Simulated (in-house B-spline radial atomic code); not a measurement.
**Nb¹⁹⁺: ionisation energy by several methods**

Aim: the ionisation energy of Nb¹⁹⁺ by several methods, each as the difference of two self-consistent energies (Nb¹⁹⁺ and the next ion, [Ar] 3d3).

Program: in-house B-spline radial atomic code version 1. Level of theory: scalar-relativistic (X2C), several functionals, spin-polarised, exact exchange averaged over the configuration; spherical all-electron atom at the radial basis limit. These are calculated values, not measurements, unless marked.

### Step 1. The system

```
element       : niobium (Z = 41)
charge        : +19
electrons     : 22
configuration : [Ar] 3d4
nucleus       : Fermi, rms radius 4.324 fm
```

Outer shells as boxes (Hund's rule):

[Ar] 3d4
```
[Ar] core
3d [↑ ][↑ ][↑ ][↑ ][  ]
```

Where spins are not typed, each open shell is filled with up spins first.

### Step 2. B3LYP, a global hybrid

Settings of the run:

```ini
Z = 41
electrons = 22.0
configuration = [Ar] 3d4
hamiltonian = x2c
method = b3lyp
spin_polarised = True
nucleus = fermi
rms_radius = 4.324
mass_number = 93
atomic_mass = 92.90637317
speed_of_light = 137.035999084
exact_exchange = averaged over the configuration
```

Run with:

```console
python run_scf.py task.json out
```

The settings of every run stand in task.json; they run in order.

From the run's result record (rounded, not every field):

```text
status: converged
scf [iteration, energy, orbital gradient]:
  - [1, -3601.29338505, 1.99]
  - [2, -3625.31405778, 0.555]
  - [3, -3626.62063865, 0.219]
  - [4, -3626.81675749, 0.0854]
  - [5, -3626.84789296, 0.0183]
  - [6, -3626.84993023, 0.000235]
  - [7, -3626.84993041, 1.44e-05]
  - [8, -3626.84993041, 2.98e-07]
energy [hartree]: {"total": -3626.8499304, "kinetic": 3761.38263731, "nuclear": -8216.27981217, "coulomb": 926.098458125, "exact_exchange": -19.191848022, "xc": -78.8593656476}
orbitals [hartree, bohr; first row names the columns]:
  - ["name", "occ", "eps", "<r>", "<r^2>", "<1/r>", "r_max"]
  - ["1s up", 1.0, -717.12423, 0.035612, 0.0017219, 43.727, 0.022924]
  - ["1s down", 1.0, -717.12051, 0.035611, 0.0017217, 43.728, 0.022924]
  - ["2s up", 1.0, -121.9842, 0.15705, 0.029109, 9.8023, 0.13297]
  - ["2s down", 1.0, -121.62138, 0.15675, 0.028994, 9.8239, 0.13281]
  - ["2p up", 3.0, -111.61028, 0.13703, 0.022927, 9.3205, 0.10614]
  - ["2p down", 3.0, -111.31242, 0.13666, 0.022796, 9.3403, 0.10598]
  - ["3s up", 1.0, -37.790436, 0.41326, 0.1947, 3.5787, 0.38045]
  - ["3s down", 1.0, -37.326103, 0.41506, 0.19635, 3.5536, 0.38129]
  - ["3p up", 3.0, -34.37623, 0.40759, 0.19197, 3.4012, 0.3704]
  - ["3p down", 3.0, -33.867089, 0.40991, 0.1941, 3.3739, 0.3715]
  - ["3d up", 4.0, -29.240756, 0.37376, 0.16354, 3.211, 0.30663]
sum_r [bohr^k]: {"-1": 203.365, "1": 5.981944, "2": 2.40214}
radius_at_0.001 [bohr]: 1.208
radius_enclosing_fraction [bohr]: {"0.5": 0.2412, "0.9": 0.5304, "0.99": 0.7731}
slater [hartree]:
  F0(3p up,3p up): 2.2068
  F2(3p up,3p up): 1.1133
  F0(3p up,3p down): 2.2005
  F2(3p up,3p down): 1.111
  F0(3p up,3d up): 2.2876
  F2(3p up,3d up): 1.1097
  G1(3p up,3d up): 1.2412
  G3(3p up,3d up): 0.81139
  F0(3p down,3p down): 2.1943
  F2(3p down,3p down): 1.1087
  F0(3p down,3d up): 2.2807
  F2(3p down,3d up): 1.1065
  F0(3d up,3d up): 2.4237
  F2(3d up,3d up): 1.2304
  F4(3d up,3d up): 0.79047
ionisation_energy [hartree]: 30.0826506
```

Run time: 0.41 s. Hardware: 1 thread, shared host.

The run also solves the next ion with the same method; the record keeps the difference, ionisation_energy. radius_at_0.001 is where the density falls to 0.001 electrons per bohr³.

Radial density 4πr²n(r) and radial functions P(r) = rR(r):

```
r (bohr)      4πr²n  3p down   3d up
 0.00226      4.033   0.0061  0.0000
 0.00317      6.857   0.0110  0.0001
 0.00446      11.39   0.0201  0.0002
 0.00627      18.18   0.0365  0.0005
 0.00881      27.42   0.0657  0.0012
  0.0124      38.28   0.1167  0.0032
  0.0174      47.86   0.2013  0.0081
  0.0244      52.03   0.3337  0.0200
  0.0344      48.70   0.5260  0.0484
  0.0483      43.79   0.7564  0.1111
  0.0679      48.62   0.9517  0.2402
  0.0954      60.98   0.9498  0.4769
   0.134      57.98   0.5488  0.8465
   0.188      37.18  -0.3046  1.2953
   0.265      31.49  -1.2900  1.6389
   0.372      35.29  -1.7273  1.6007
   0.523      18.93  -1.3135  1.1120
   0.735      3.339  -0.5552  0.4872
    1.03     0.1464  -0.1141  0.1145
    1.45  0.0009294  -0.0084  0.0107
```

On the record's full grid the radial density has clear maxima near r = 0.024, 0.11, 0.37 bohr.

X-ray form factor of the spherical density:

```
sinθ/λ (1/Å)  f (electrons)
           0         22.000
         0.1         21.824
         0.2         21.309
         0.3         20.490
         0.4         19.423
         0.6         16.820
         0.8         14.052
           1         11.556
         1.4          8.090
         1.8          6.346
         2.5          4.821
           4          2.500
           6          1.345
```

### Step 3. BHandHLYP, a global hybrid

Changes to the settings of step 2:

```diff
@@ -4,3 +4,3 @@
 hamiltonian = x2c
-method = b3lyp
+method = bhandhlyp
 spin_polarised = True
```

Result record:

```text
status: converged
iterations: 8
energy [hartree]: {"total": -3626.95407188, "kinetic": 3761.64878445, "nuclear": -8216.53310982, "coulomb": 925.732304801, "exact_exchange": -47.9876537216, "xc": -49.8143975881}
orbitals [hartree, bohr; first row names the columns]:
  - ["name", "occ", "eps", "<r>"]
  - ["1s up", 1.0, -720.56193, 0.035606]
  - ["1s down", 1.0, -720.55684, 0.035604]
  - ["2s up", 1.0, -123.29141, 0.15693]
  - ["2s down", 1.0, -122.85831, 0.15655]
  - ["2p up", 3.0, -112.7057, 0.13702]
  - ["2p down", 3.0, -112.3178, 0.13654]
  - ["3s up", 1.0, -38.360268, 0.41284]
  - ["3s down", 1.0, -37.787542, 0.41492]
  - ["3p up", 3.0, -34.834839, 0.40745]
  - ["3p down", 3.0, -34.164213, 0.41028]
  - ["3d up", 4.0, -29.596455, 0.37386]
sum_r [bohr^k]: {"-1": 203.371, "1": 5.981754, "2": 2.40166}
ionisation_energy [hartree]: 30.0918012
```

Run time: 0.26 s. Hardware: 1 thread, shared host.

### Step 4. CAM-B3LYP, a range-separated hybrid

Changes to the settings of step 3:

```diff
@@ -4,3 +4,3 @@
 hamiltonian = x2c
-method = bhandhlyp
+method = camb3lyp
 spin_polarised = True
```

Result record:

```text
status: converged
iterations: 8
energy [hartree]: {"total": -3627.05326609, "kinetic": 3761.87343491, "nuclear": -8216.79794666, "coulomb": 926.057880681, "exact_exchange": -20.02557157, "xc": -78.1610634545}
orbitals [hartree, bohr; first row names the columns]:
  - ["name", "occ", "eps", "<r>"]
  - ["1s up", 1.0, -717.18224, 0.035609]
  - ["1s down", 1.0, -717.17888, 0.035608]
  - ["2s up", 1.0, -122.03482, 0.15704]
  - ["2s down", 1.0, -121.67378, 0.15674]
  - ["2p up", 3.0, -111.66157, 0.13702]
  - ["2p down", 3.0, -111.36653, 0.13666]
  - ["3s up", 1.0, -37.85674, 0.41326]
  - ["3s down", 1.0, -37.393645, 0.41505]
  - ["3p up", 3.0, -34.444131, 0.40759]
  - ["3p down", 3.0, -33.937127, 0.4099]
  - ["3d up", 4.0, -29.310638, 0.37375]
sum_r [bohr^k]: {"-1": 203.3784, "1": 5.981837, "2": 2.402115}
ionisation_energy [hartree]: 30.0793182
```

Run time: 0.45 s. Hardware: 1 thread, shared host.

### Step 5. All methods side by side

| method | rung | total energy (hartree) | ΔSCF (eV) | −ε highest (eV) | ΔSCF less tabulated (eV) |
| --- | --- | --- | --- | --- | --- |
| B3LYP | global hybrid | -3626.8499 | 818.59 | 795.68 (3d up) | +2.59 |
| BHandHLYP | global hybrid | -3626.9541 | 818.84 | 805.36 (3d up) | +2.84 |
| CAM-B3LYP | range-separated hybrid | -3627.0533 | 818.50 | 797.58 (3d up) | +2.50 |

**Reading.** Tables give 816 ± 4 eV (tabulated theoretical; NIST Atomic Spectra Database) for the ionisation energy. CAM-B3LYP misses by +2.50 eV, the least, and BHandHLYP by +2.84 eV (0.35 %), the most. The table's own uncertainty is as large as these misses, so the order means little. All methods miss on the same side by much the same amount, which points to something that they share. Relativistic terms that these runs lack can be as large as the gaps between close methods, so the nearest may be so by luck. Spin-orbit coupling is left out. Open shells are averaged (over orientations, and over spins where the run is restricted), while tables refer to the lowest levels.

What each method cost (CPU seconds, one thread, shared host; runs marked * also made radial tables):

| method | CPU time | miss (eV) |
| --- | --- | --- |
| BHandHLYP | 0.26 s | +2.84 |
| B3LYP* | 0.41 s | +2.59 |
| CAM-B3LYP | 0.45 s | +2.50 |
